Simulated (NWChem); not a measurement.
System: trans-1,3,3,3-tetrafluoropropene (C3H2F4); SMILES F/C=C/C(F)(F)F

```xyz
9

F     -0.1499    -2.8616    -0.0004
C      0.2910    -1.6038     0.0004
C     -0.5421    -0.5538     0.0007
C     -0.0364     0.8525     0.0001
F     -0.4633     1.5277    -1.0955
F     -0.4866     1.5362     1.0809
F      1.3185     0.9137     0.0140
H      1.3907    -1.5254     0.0012
H     -1.6335    -0.6887     0.0002
```
Atoms are numbered in this order, from 1.

Program: NWChem. Structure relaxed at the PBE-D3(BJ)/def2-SVP level. Level r2SCAN/def2-SVP: energy and gradient on several grids; changes count from the extra-fine grid, which is no exact limit either.

Question: Which is the coarsest grid (xfine; coarse; medium; xcoarse; fine) from which on the energy stays within 500 μHa and each gradient component within 500 μHa/bohr of xfine?

Answer: coarse.
```tsv
grid	size of the energy change (μHa)	largest change of a gradient component (μHa/bohr)	time, medium = 1 (rough)
xcoarse	10000	5000	about 1
coarse	100	200	about 1
medium	90	70	about 1
fine	30	< 30	about 1
xfine	< 10	< 30	3
```
